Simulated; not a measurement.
# O started on a Si site at the face of a (001) slab of diamond Si, 14.9 Å thick as cut, ended by Cl, part 2 of 2

unnamed code, PAW.

**3. HSE06 single point**

in.yaml reads:

```yaml
crystal:
  lattice:
    - [5.432790, 5.432790, 0.000000]
    - [-5.432790, 5.432790, 0.000000]
    - [0.000000, 0.000000, 30.440171]
  atoms:
    - { symbol: Si, position: [0.000147, 0.091624, 0.260726] }
    - { symbol: Si, position: [0.001201, 0.992642, 0.434514] }
    - { symbol: Si, position: [0.981197, 0.999262, 0.614842] }
    - { symbol: Si, position: [0.500593, 0.405810, 0.260722] }
    - { symbol: Si, position: [0.497930, 0.504671, 0.434477] }
    - { symbol: Si, position: [0.508226, 0.495634, 0.614962] }
    - { symbol: Si, position: [0.250430, 0.011085, 0.300285] }
    - { symbol: Si, position: [0.254624, 0.992175, 0.478016] }
    - { symbol: Si, position: [0.245171, 0.024978, 0.654032] }
    - { symbol: Si, position: [0.751185, 0.486684, 0.300145] }
    - { symbol: Si, position: [0.749817, 0.506290, 0.478313] }
    - { symbol: Si, position: [0.778606, 0.473939, 0.652777] }
    - { symbol: Si, position: [0.000962, 0.405383, 0.260559] }
    - { symbol: Si, position: [0.999147, 0.504481, 0.433701] }
    - { symbol: Si, position: [0.022636, 0.502246, 0.609561] }
    - { symbol: Si, position: [0.500232, 0.092106, 0.260596] }
    - { symbol: Si, position: [0.503721, 0.993453, 0.433667] }
    - { symbol: Si, position: [0.492269, 0.998529, 0.609885] }
    - { symbol: Si, position: [0.250494, 0.486884, 0.300385] }
    - { symbol: Si, position: [0.246405, 0.498726, 0.479003] }
    - { symbol: Si, position: [0.255466, 0.513186, 0.660516] }
    - { symbol: Si, position: [0.749820, 0.010499, 0.300301] }
    - { symbol: Si, position: [0.751004, 0.997925, 0.479320] }
    - { symbol: Si, position: [0.721195, 0.966523, 0.659728] }
    - { symbol: Si, position: [0.250407, 0.749375, 0.341070] }
    - { symbol: Si, position: [0.251813, 0.746890, 0.523625] }
    - { symbol: Si, position: [0.228527, 0.784150, 0.700083] }
    - { symbol: Si, position: [0.750678, 0.248844, 0.348841] }
    - { symbol: Si, position: [0.749877, 0.254948, 0.522382] }
    - { symbol: Si, position: [0.764188, 0.226400, 0.699137] }
    - { symbol: Si, position: [0.000208, 0.247885, 0.392590] }
    - { symbol: Si, position: [0.999213, 0.245563, 0.567476] }
    - { symbol: Si, position: [0.007399, 0.151745, 0.742218] }
    - { symbol: Si, position: [0.500420, 0.748203, 0.386652] }
    - { symbol: Si, position: [0.499623, 0.742490, 0.568600] }
    - { symbol: Si, position: [0.250506, 0.248797, 0.349055] }
    - { symbol: Si, position: [0.249492, 0.242650, 0.522441] }
    - { symbol: Si, position: [0.262066, 0.261964, 0.705018] }
    - { symbol: Si, position: [0.750379, 0.748168, 0.341031] }
    - { symbol: Si, position: [0.750576, 0.750516, 0.524509] }
    - { symbol: Si, position: [0.735634, 0.694819, 0.703952] }
    - { symbol: Si, position: [0.000322, 0.749394, 0.386621] }
    - { symbol: Si, position: [0.003056, 0.755904, 0.567972] }
    - { symbol: Si, position: [0.974073, 0.832126, 0.741784] }
    - { symbol: Si, position: [0.501009, 0.249757, 0.392495] }
    - { symbol: Si, position: [0.499611, 0.252473, 0.567224] }
    - { symbol: Si, position: [0.535830, 0.360929, 0.737203] }
    - { symbol: O, position: [0.582170, 0.573742, 0.730591] }
    - { symbol: Cl, position: [0.000267, 0.001398, 0.196933] }
    - { symbol: Cl, position: [0.500321, 0.495789, 0.196908] }
    - { symbol: Cl, position: [0.001430, 0.494409, 0.196668] }
    - { symbol: Cl, position: [0.500055, 0.002796, 0.196728] }
    - { symbol: Cl, position: [0.990956, 0.235048, 0.806483] }
    - { symbol: Cl, position: [0.397595, 0.877342, 0.750293] }
    - { symbol: Cl, position: [0.008134, 0.741134, 0.804968] }
    - { symbol: Cl, position: [0.519735, 0.321788, 0.803677] }
kpoints:
  mp_grid: { grid: [2, 2, 1] }
hamiltonian:
  xc: hse06
scf:
  occupations: { method: fermi_dirac, width: 0.01 }
output:
  forces: true
  eigenvalues: true
  populations: true
  eigenstates: { kpoints: [[0, 0, 0]], e_range: [-4.0, 4.0], localisation: true }
```

Run with:

```console
dft run in.yaml --threads 4 --pin off --max-ram 42750MiB --runs-dir r --events-out ev --progress --plain --backend cuda --devices 0, --max-vram 37GiB
```

Standard output:

```text
Pseudopotentials: kind: paw
Functional definition: HSE06
  parameter a = 0.25
  parameter omega = 0.11/bohr
  exchange = pbe_x - a*pbe_x_sr(omega) + a*exact_x_sr(omega)
  correlation = pbe_c
Crystal: 56 atoms, lattice volume = 1796.896 Å³
Basis set: ecut = 420 eV, 35105 PW (Γ), exchange–correlation on 108×108×432 points (8 copies of the dense FFT grid, shifted against one another)
Bands: 181, of which v1, the nominal top of the filled ones, is band 125 counted from 1 (124 counted from 0)
Symmetry: 1 space group operations
Space group: P1 (ITA 1), of the structure as read, at distance tolerance 1.2e-4 Å
k-points: 4
Non-local potential: Si, projectors of the file, l = 0: 2, l = 1: 2, l = 2: 2
Non-local potential: O, projectors of the file, l = 0: 2, l = 1: 2, l = 2: 1
Non-local potential: Cl, projectors of the file, l = 0: 2, l = 1: 2, l = 2: 2
PAW form: soft (Blöchl's): semilocal exchange-correlation on the pseudo side does not see the compensation charge
PAW frozen core: Si, regenerated for the run's functional, and the local potential with it (the file was generated under x = pbe(κ = 0.804, μ = 0.2195149727645171), c = pbe(β = 0.06672455060314922))
PAW frozen core: O, regenerated for the run's functional, and the local potential with it (the file was generated under x = pbe(κ = 0.804, μ = 0.2195149727645171), c = pbe(β = 0.06672455060314922))
PAW frozen core: Cl, regenerated for the run's functional, and the local potential with it (the file was generated under x = pbe(κ = 0.804, μ = 0.2195149727645171), c = pbe(β = 0.06672455060314922))
PAW one-centre angular grid: Si, 110 points (default); XC on 64 Gauss nodes
PAW one-centre angular grid: O, 110 points (default); XC on 96 Gauss nodes
PAW one-centre angular grid: Cl, 110 points (default); XC on 64 Gauss nodes
Initial density: superposition of atomic densities (neutral atoms: chi_scale 0, normalization atom), corrected by the library's trained network
Initial wavefunctions: pseudopotential atomic-orbital guess
Functional: x = pbe(κ = 0.804, μ = 0.2195149727645171), c = pbe(β = 0.06672455060314922), warm-up for x = pbe(κ = 0.804, μ = 0.2195149727645171) + 0.25 (exact − pbe) at short range (hse, ω = 0.20786987370883472 Å⁻¹), c = pbe(β = 0.06672455060314922); HSE06 as pw.x's `hse` composes it (authors' and Libxc's form: `xc: wpbeh`)
SCF iter   1: F=—  HF=-39094.409540 eV  |F-HF|=—  |Δ(HF+E_count)|=         —  Δρ=1.71e-3  dr2=7.97e-2  ethr=1.77e-3  ⟨swp⟩=13.5  Hψ=4334  notcnv=0
preconditioner: auto → none  [insulator: Δε(μ)=0.817 eV  Ē_g=8.544 eV  σ=0.010 eV  W_gap=1.00  n_scr=246 (ndim 8)  ℏωp=13.8 eV  f_vac=0.327  D(μ)=0.00/eV (n_scr^D=0)]
SCF iter   2: F=—  HF=-39094.449827 eV  |F-HF|=—  |Δ(HF+E_count)|=   4.03e-2  Δρ=1.14e-3  dr2=2.98e-1  ethr=3.19e-5  ⟨swp⟩=9.5  Hψ=2772  notcnv=0  defer=1
SCF iter   3: F=—  HF=-39094.451519 eV  |F-HF|=—  |Δ(HF+E_count)|=   1.69e-3  Δρ=9.24e-4  dr2=3.16e-1  ethr=3.19e-5  ⟨swp⟩=8.5  Hψ=2372  notcnv=0  defer=1
SCF iter   4: F=—  HF=-39094.428660 eV  |F-HF|=—  |Δ(HF+E_count)|=   2.29e-2  Δρ=5.55e-4  dr2=7.36e-2  ethr=3.19e-5  ⟨swp⟩=7.8  Hψ=1918  notcnv=0  defer=3
SCF iter   5: F=—  HF=-39094.423982 eV  |F-HF|=—  |Δ(HF+E_count)|=   4.68e-3  Δρ=2.01e-4  dr2=7.37e-3  ethr=2.94e-5  ⟨swp⟩=7.5  Hψ=1909  notcnv=0  defer=1
iter 6 solved again at ethr=2.22e-7 eV; its pass at ethr=2.95e-6 eV (dr2=5.55e-4 eV) is discarded
SCF iter   6: F=—  HF=-39094.423447 eV  |F-HF|=—  |Δ(HF+E_count)|=   5.36e-4  Δρ=8.51e-5  dr2=5.66e-4  ethr=2.22e-7  ⟨swp⟩=2.5  Hψ=3239  notcnv=0
SCF iter   7: F=—  HF=-39094.423431 eV  |F-HF|=—  |Δ(HF+E_count)|=   1.57e-5  Δρ=5.67e-5  dr2=1.36e-4  ethr=2.22e-7  ⟨swp⟩=3.8  Hψ=1237  notcnv=0  defer=1
SCF iter   8: F=-39094.423441 eV  HF=-39094.423439 eV  |F-HF|=1.38e-6  |Δ(HF+E_count)|=   8.54e-6  Δρ=3.31e-5  dr2=2.96e-5  ethr=5.44e-8  ⟨swp⟩=3.0  Hψ=1395  notcnv=0
SCF 1 stopped early in 8 iterations: F = -39094.423441 eV  dr2 = 2.96e-5
Initial density: handed on by an earlier stage of this run
Initial wavefunctions: those handed on with the density
Functional: x = pbe(κ = 0.804, μ = 0.2195149727645171) + 0.25 (exact − pbe) at short range (hse, ω = 0.20786987370883472 Å⁻¹), c = pbe(β = 0.06672455060314922); HSE06 as pw.x's `hse` composes it (authors' and Libxc's form: `xc: wpbeh`)
Exchange kernel: α = 0.2500, screened, ω = 0.2079 Å⁻¹, Wigner–Seitz truncation, v(0) = 1036.0198 eV·Å³, q-mesh 2×2×1, nearest image of the exchange supercell L = 15.37 Å, pair-density grid 40×40×144, without the augmentation charges, whose exchange is taken in its separable form by FFT convolution over the k-point mesh (sized by the pseudopotential files, 54×54×216 at the most), smooth part of the [...]
Frozen-core exchange: fock
SCF iter   1: F=—  HF=-39122.382262 eV  |F-HF|=—  |Δ(HF+E_count)|=         —  Δρ=2.78e-3  dr2=1.84e-1  ethr=1.18e-7  ⟨swp⟩=16.0  Hψ=5107  notcnv=0
preconditioner: auto → none  [insulator: Δε(μ)=1.396 eV  Ē_g=9.172 eV  σ=0.010 eV  W_gap=1.00  n_scr=246 (ndim 8)  ℏωp=13.3 eV  f_vac=0.328  D(μ)=0.00/eV (n_scr^D=0)]
SCF iter   2: F=—  HF=-39122.335837 eV  |F-HF|=—  |Δ(HF+E_count)|=   4.64e-2  Δρ=1.57e-3  dr2=8.74e-2  ethr=1.18e-7  ⟨swp⟩=7.2  Hψ=3552  notcnv=0  defer=21
SCF iter   3: F=—  HF=-39122.324531 eV  |F-HF|=—  |Δ(HF+E_count)|=   1.13e-2  Δρ=7.97e-4  dr2=5.47e-2  ethr=1.18e-7  ⟨swp⟩=6.8  Hψ=3347  notcnv=0  defer=11
SCF iter   4: F=—  HF=-39122.318162 eV  |F-HF|=—  |Δ(HF+E_count)|=   6.37e-3  Δρ=3.65e-4  dr2=2.37e-2  ethr=1.18e-7  ⟨swp⟩=6.0  Hψ=2993  notcnv=0
SCF iter   5: F=—  HF=-39122.408343 eV  |F-HF|=—  |Δ(HF+E_count)|=   9.02e-2  Δρ=5.11e-4  dr2=4.60e-3  ethr=1.18e-7  ⟨swp⟩=6.0  Hψ=3429  notcnv=0
SCF iter   6: F=—  HF=-39122.407159 eV  |F-HF|=—  |Δ(HF+E_count)|=   1.18e-3  Δρ=1.90e-4  dr2=1.06e-3  ethr=1.18e-7  ⟨swp⟩=4.0  Hψ=1838  notcnv=0
SCF iter   7: F=—  HF=-39122.407100 eV  |F-HF|=—  |Δ(HF+E_count)|=   5.83e-5  Δρ=8.50e-5  dr2=1.15e-3  ethr=1.18e-7  ⟨swp⟩=5.0  Hψ=1677  notcnv=0
SCF iter   8: F=—  HF=-39122.406968 eV  |F-HF|=—  |Δ(HF+E_count)|=   1.32e-4  Δρ=1.95e-5  dr2=3.15e-4  ethr=1.18e-7  ⟨swp⟩=4.0  Hψ=1396  notcnv=0  defer=1
SCF iter   9: F=—  HF=-39122.409737 eV  |F-HF|=—  |Δ(HF+E_count)|=   2.77e-3  Δρ=8.93e-5  dr2=3.58e-4  ethr=2.84e-9  ⟨swp⟩=6.0  Hψ=3388  notcnv=0
SCF iter  10: F=-39122.409659 eV  HF=-39122.409660 eV  |F-HF|=8.05e-7  |Δ(HF+E_count)|=   7.72e-5  Δρ=1.64e-5  dr2=1.00e-5  ethr=2.84e-9  ⟨swp⟩=6.2  Hψ=2127  notcnv=0
SCF 2 stopped early in 10 iterations: F = -39122.409659 eV  dr2 = 1.00e-5
  Residual-converged pass: ⟨swp⟩=4.0  Hψ=1793  notcnv=0  max |occ|·‖R‖ = 6.2e-6 eV (tolerance 6.7e-6 eV)  dr2=1.00e-5  dr2_onsite=2.08e-7  max |Δocc| = 0.0e0
hybrid outer 1: dexx = +1.084e-1 eV, tail = 6.32e-5 eV
SCF iter   1: F=—  HF=-39122.408640 eV  |F-HF|=—  |Δ(HF+E_count)|=         —  Δρ=1.44e-5  dr2=5.77e-6  ethr=1.26e-7  ⟨swp⟩=10.0  Hψ=1991  notcnv=0
preconditioner: auto → none  [insulator: Δε(μ)=1.437 eV  Ē_g=9.161 eV  σ=0.010 eV  W_gap=1.00  n_scr=246 (ndim 8)  ℏωp=13.3 eV  f_vac=0.329  D(μ)=0.00/eV (n_scr^D=0)]
SCF iter   2: F=—  HF=-39122.408639 eV  |F-HF|=—  |Δ(HF+E_count)|=   4.75e-7  Δρ=5.60e-6  dr2=6.19e-7  ethr=1.92e-9  ⟨swp⟩=3.0  Hψ=1447  notcnv=0
SCF iter   3: F=—  HF=-39122.408641 eV  |F-HF|=—  |Δ(HF+E_count)|=   1.38e-6  Δρ=3.54e-6  dr2=7.44e-7  ethr=1.79e-10  ⟨swp⟩=8.0  Hψ=2162  notcnv=0  defer=3
SCF iter   4: F=—  HF=-39122.408641 eV  |F-HF|=—  |Δ(HF+E_count)|=   5.40e-8  Δρ=1.44e-6  dr2=5.90e-7  ethr=1.79e-10  ⟨swp⟩=6.0  Hψ=1451  notcnv=0  defer=4
SCF iter   5: F=—  HF=-39122.408641 eV  |F-HF|=—  |Δ(HF+E_count)|=   7.06e-8  Δρ=6.99e-7  dr2=8.05e-8  ethr=1.79e-10  ⟨swp⟩=3.5  Hψ=1239  notcnv=0
SCF iter   6: F=-39122.408641 eV  HF=-39122.408641 eV  |F-HF|=4.27e-9  |Δ(HF+E_count)|=   1.07e-8  Δρ=3.88e-7  dr2=1.15e-8  ethr=2.44e-11  ⟨swp⟩=5.0  Hψ=1647  notcnv=0
SCF 3 converged in 6 iterations: F = -39122.408641 eV  dr2 = 1.15e-8
  Residual-converged pass: ⟨swp⟩=3.8  Hψ=1504  notcnv=0  max |occ|·‖R‖ = 2.2e-6 eV (tolerance 2.4e-6 eV)  dr2=1.15e-8  dr2_onsite=1.43e-10  max |Δocc| = 0.0e0
[... from here the SCF cycle lines were not kept, up to the last twenty ...]
hybrid outer 2: dexx = +1.411e-6 eV, tail = 2.87e-8 eV, Δε = 1.66e-3 eV (about 4.90e-5 eV left of the loop's levels), ΔF = 4.77e-3 eV/Å (tail 6.07e-4)
NSCF: frozen V_eff on 1 k-points
hybrid SCF converged: 2 outer / 16 inner (+8 warm-up), last move |dexx| = 1.41e-6 eV, tail = 2.87e-8 eV
Stability not checked: this state was not tested for a lower state beside it, because the functional holds exact exchange (a hybrid, or Hartree-Fock), whose exchange loop this test does not read (fock_operator; see scf.lower_state_search)
Free energy (F): -39122.408641 eV
Harris-Foulkes:  -39122.408641 eV  (|F-HF|=4.27e-9)
Internal energy: -39122.408641 eV  (E = F + TS)
E sigma→0 (E₀):  -39122.408641 eV
Fermi energy:    1.710068 eV
--- Per-component energies (eV) ---
  E_band       = -1265.806218
  E_kinetic    = 3368.124448
  E_local      = -54921.380509  (includes V_loc(G=0)·N_el)
  E_nonlocal   = 1456.509863
  E_hartree    = 26235.797052
  E_xc         = -2858.654654
  E_vxc        = -2643.729177  (∫ρ·V_xc dr)
  E_exx        = -403.928458  (= α·E_x^exact, valence–valence)
  E_paw        = -29812.873122  (= ΣΔE_a)
  E_vpaw       = -189.058798  (= ΣTr[D̂ρ^β])
  E_aug_tail   = 0.003468  (compensation charges beyond the density's cutoff)
  E_ewald      = 17817.687596
  E_core_change = -3.694327  (= ΣΔE_core)
  E_smearing   = -0.000000  (= −TS)
  E_closure    = 0.000002  (closes the sum)
  Σ components = -39122.408641   (vs F -39122.408641, Δ=0.00e0)
--- Forces (eV/Å), atoms counted from 1 ---
  atom   1  Si     0.04765765    -0.04749480    -0.08420637
  atom   2  Si    -0.02277921     0.02927623    -0.00451310
  atom   3  Si     0.03201439     0.05675354    -0.05077339
  atom   4  Si    -0.04797383     0.04868335    -0.08241596
  atom   5  Si     0.02869687    -0.02294175    -0.00438961
  atom   6  Si     0.01563190     0.01311650    -0.03501413
  atom   7  Si    -0.04444336     0.04334039    -0.01557783
  atom   8  Si    -0.00527193    -0.00081342     0.00810701
  atom   9  Si     0.06887965    -0.04566959     0.00122771
  atom  10  Si     0.04334424    -0.04656704    -0.01422140
  atom  11  Si     0.00473549    -0.01143570     0.00520951
  atom  12  Si    -0.01348098     0.04840899     0.02191355
  atom  13  Si    -0.04854349     0.04721262    -0.08290145
  atom  14  Si     0.02468083    -0.02847033     0.01189886
  atom  15  Si    -0.03567319    -0.07775695     0.02313612
  atom  16  Si     0.04782161    -0.04900723    -0.08312172
  atom  17  Si    -0.03157026     0.01963207     0.00888644
  atom  18  Si    -0.00994298    -0.02782052     0.03353579
  atom  19  Si     0.04386802    -0.04288868    -0.01579677
  atom  20  Si     0.00783109     0.00827087    -0.00797737
  atom  21  Si    -0.01936321    -0.01887553    -0.01687808
  atom  22  Si    -0.04161809     0.04591148    -0.01699734
  atom  23  Si    -0.00224666     0.00388610    -0.00727602
  atom  24  Si    -0.07571573     0.02688952    -0.03919975
  atom  25  Si     0.00238557    -0.00065765    -0.01393129
  atom  26  Si    -0.00491784    -0.00540847    -0.00433869
  atom  27  Si    -0.02980982     0.06261853     0.11102157
  atom  28  Si     0.00057989    -0.00024118     0.02794863
  atom  29  Si     0.00547618    -0.00552557     0.00423850
  atom  30  Si    -0.04305032    -0.02965216     0.02146376
  atom  31  Si    -0.00087636     0.00220853    -0.01269264
  atom  32  Si    -0.02878199     0.02384416    -0.00930678
  atom  33  Si    -0.07480000     0.01202487     0.15637557
  atom  34  Si    -0.00126646     0.00263191     0.01462209
  atom  35  Si    -0.03023939     0.02970848    -0.01160425
  atom  36  Si    -0.00040988     0.00006040     0.02555947
  atom  37  Si    -0.00498664     0.00038342    -0.00288427
  atom  38  Si    -0.03365263     0.05079974    -0.05824515
  atom  39  Si    -0.00173488     0.00064374    -0.01434767
  atom  40  Si     0.00010733     0.00716163    -0.01086038
  atom  41  Si     0.02547006    -0.19282229     0.09848868
  atom  42  Si    -0.00001265    -0.00108031     0.01556171
  atom  43  Si     0.03147078    -0.02466309     0.00157919
  atom  44  Si     0.13407912    -0.00356432     0.12022802
  atom  45  Si     0.00186925    -0.00218860    -0.00985830
  atom  46  Si     0.03104874    -0.01669891     0.00029875
  atom  47  Si    -0.08799713     0.16321109     0.16211863
  atom  48  O      0.21294612     0.04757221    -0.18229555
  atom  49  Cl    -0.02186169     0.02144310     0.10605105
  atom  50  Cl     0.02120873    -0.02033952     0.10602861
  atom  51  Cl     0.02036269    -0.02117232     0.10633295
  atom  52  Cl    -0.02124111     0.02202875     0.10680193
  atom  53  Cl     0.03233914    -0.01464421    -0.11814052
  atom  54  Cl    -0.02901880    -0.10296121    -0.06449352
  atom  55  Cl    -0.05406807     0.00225750    -0.12088125
  atom  56  Cl    -0.01726655     0.02143016    -0.10305058
  max |Σ_I F_I| component: 4.43e-4 eV/Å
--- Band table (eV) ---
  k-point 0: bands = [... 113 lower levels ..., "-0.1467", "-0.1317", "-0.0836", "-0.0731", "-0.0305", "0.1068", "0.2382", "0.4233", "0.6653", "0.7881", "0.8151", "0.9914", "2.4287", "2.5322", "2.6245", "2.7765", "2.8153", "2.8457", "3.0094", "3.0673", "3.1872", "3.3175", "3.4996", "3.5431", ... 44 higher levels ...]
  k-point 1: bands = [... 113 lower levels ..., "-0.4045", "-0.3253", "-0.2523", "-0.0961", "-0.0369", "0.0605", "0.1198", "0.3236", "0.4845", "0.5727", "0.8409", "0.8687", "2.8397", "2.8744", "3.1380", "3.2057", "3.3886", "3.4239", "3.4544", "3.5233", "3.5661", "3.6223", "3.6446", "3.7245", ... 44 higher levels ...]
  k-point 2: bands = [... 113 lower levels ..., "-0.3304", "-0.2917", "-0.2424", "-0.2088", "0.0605", "0.1094", "0.1861", "0.2339", "0.3077", "0.3270", "0.6835", "0.7013", "3.1514", "3.1894", "3.2581", "3.3599", "3.4356", "3.4869", "3.5526", "3.6628", "3.6841", "3.6989", "3.8306", "3.8651", ... 44 higher levels ...]
  k-point 3: bands = [... 113 lower levels ..., "-0.4819", "-0.3814", "-0.3275", "-0.2989", "-0.2665", "-0.2300", "-0.1999", "-0.1460", "-0.0876", "0.0314", "0.1184", "0.1754", "2.9714", "3.2021", "3.2640", "3.3589", "3.6734", "3.7993", "3.9115", "3.9938", "4.1792", "4.2651", "4.3499", "4.3977", ... 44 higher levels ...]
--- Löwdin populations: 56 sites ---
  site symbol       q [e]
     0     Si      3.6102
     1     Si      3.9601
     2     Si      3.9706
     3     Si      3.6102
     4     Si      3.9601
     5     Si      3.9594
     6     Si      4.0049
     7     Si      3.9629
     8     Si      3.9867
     9     Si      4.0050
    10     Si      3.9620
    11     Si      3.9843
    12     Si      3.6101
    13     Si      3.9611
    14     Si      3.9738
    15     Si      3.6102
    16     Si      3.9611
    17     Si      3.9537
    18     Si      4.0051
    19     Si      3.9603
    20     Si      3.9776
    21     Si      4.0052
    22     Si      3.9592
    23     Si      4.0045
    24     Si      3.9454
    25     Si      3.9625
    26     Si      3.6640
    27     Si      3.9805
    28     Si      3.9602
    29     Si      4.0577
    30     Si      3.9588
    31     Si      3.9477
    32     Si      3.5982
    33     Si      3.9576
    34     Si      3.9610
    35     Si      3.9801
    36     Si      3.9587
    37     Si      4.0089
    38     Si      3.9454
    39     Si      3.9614
    40     Si      3.4212
    41     Si      3.9571
    42     Si      3.9587
    43     Si      3.6459
    44     Si      3.9587
    45     Si      3.9583
    46     Si      3.1074
    47      O      6.7720
    48     Cl      7.2135
    49     Cl      7.2134
    50     Cl      7.2132
    51     Cl      7.2132
    52     Cl      7.2111
    53     Cl      7.2195
    54     Cl      7.2115
    55     Cl      7.2117
  spilling = 0.010828 (of n_electrons = 250.000000)
```

Wall time 65 s (1 × NVIDIA H100 80GB HBM3 with 4 threads of AMD EPYC 7R13, shared host); peak host memory 5.1 GiB.

Spacing of the frontier levels at a 2×2×1 mesh: 1.44 eV (0.991 to 2.429 eV).

The largest force by HSE06 is 0.28 eV/Å, on O48: the geometry is not this level's minimum.

Planar mean of the electrostatic potential energy along c, from the vacuum level:

| z (Å) | v (eV) |
| --- | --- |
| 0.00 | 0.00 |
| 0.56 | 0.00 |
| 0.99 | 0.01 |
| 1.55 | 0.01 |
| 2.11 | 0.01 |
| 2.54 | 0.01 |
| 3.10 | 0.02 |
| 3.66 | 0.01 |
| 4.09 | -0.01 |
| 4.65 | -0.23 |
| 5.07 | -1.16 |
| 5.64 | -6.21 |
| 6.20 | -7.57 |
| 6.62 | -4.54 |
| 7.19 | -4.96 |
| 7.75 | -10.87 |
| 8.17 | -11.49 |
| 8.74 | -11.14 |
| 9.30 | -11.77 |
| 9.72 | -9.62 |
| 10.29 | -11.11 |
| 10.85 | -10.50 |
| 11.27 | -9.55 |
| 11.84 | -11.67 |
| 12.26 | -10.26 |
| 12.82 | -10.43 |
| 13.39 | -11.46 |
| 13.81 | -9.36 |
| 14.37 | -11.36 |
| 14.94 | -10.49 |
| 15.36 | -9.45 |
| 15.92 | -11.75 |
| 16.49 | -9.47 |
| 16.91 | -10.47 |
| 17.47 | -11.41 |
| 18.04 | -9.39 |
| 18.46 | -11.36 |
| 19.03 | -10.43 |
| 19.45 | -9.64 |
| 20.01 | -11.61 |
| 20.58 | -9.40 |
| 21.00 | -10.60 |
| 21.56 | -11.93 |
| 22.13 | -11.40 |
| 22.55 | -11.82 |
| 23.11 | -7.19 |
| 23.68 | -3.13 |
| 24.10 | -4.92 |
| 24.66 | -5.69 |
| 25.23 | -1.93 |
| 25.65 | -0.42 |
| 26.21 | -0.08 |
| 26.64 | -0.03 |
| 27.20 | -0.02 |
| 27.76 | -0.02 |
| 28.19 | -0.01 |
| 28.75 | -0.01 |
| 29.31 | -0.01 |
| 29.74 | 0.00 |
| 30.30 | 0.00 |

The top filled level lies 6.29 eV and the lowest empty level 4.85 eV below the vacuum level.

**4. What came out**

The summary covers parts 1 to 2.

| level | time | k points | top filled to lowest empty (eV) | top filled below vacuum (eV) |
| --- | --- | --- | --- | --- |
| PBEsol, relaxation | 50 s (GPU) | 3×3×1 | 0.72 | 5.75 |
| HSE06 | 65 s (GPU) | 2×2×1 | 1.44 | 6.29 |

| quantity | value |
| --- | --- |
| relaxation | 19 recorded steps, 25.22 eV gained |
| largest shift | 1.62 Å (Cl56) |
| mean bonds | Cl–Si 2.069, O–Si 1.696, Si–Si 2.361 Å |

**Reading.** Relaxation gains 25.22 eV, with shifts up to 1.62 Å (Cl56). Rows on different k points differ by sampling as well as by level.
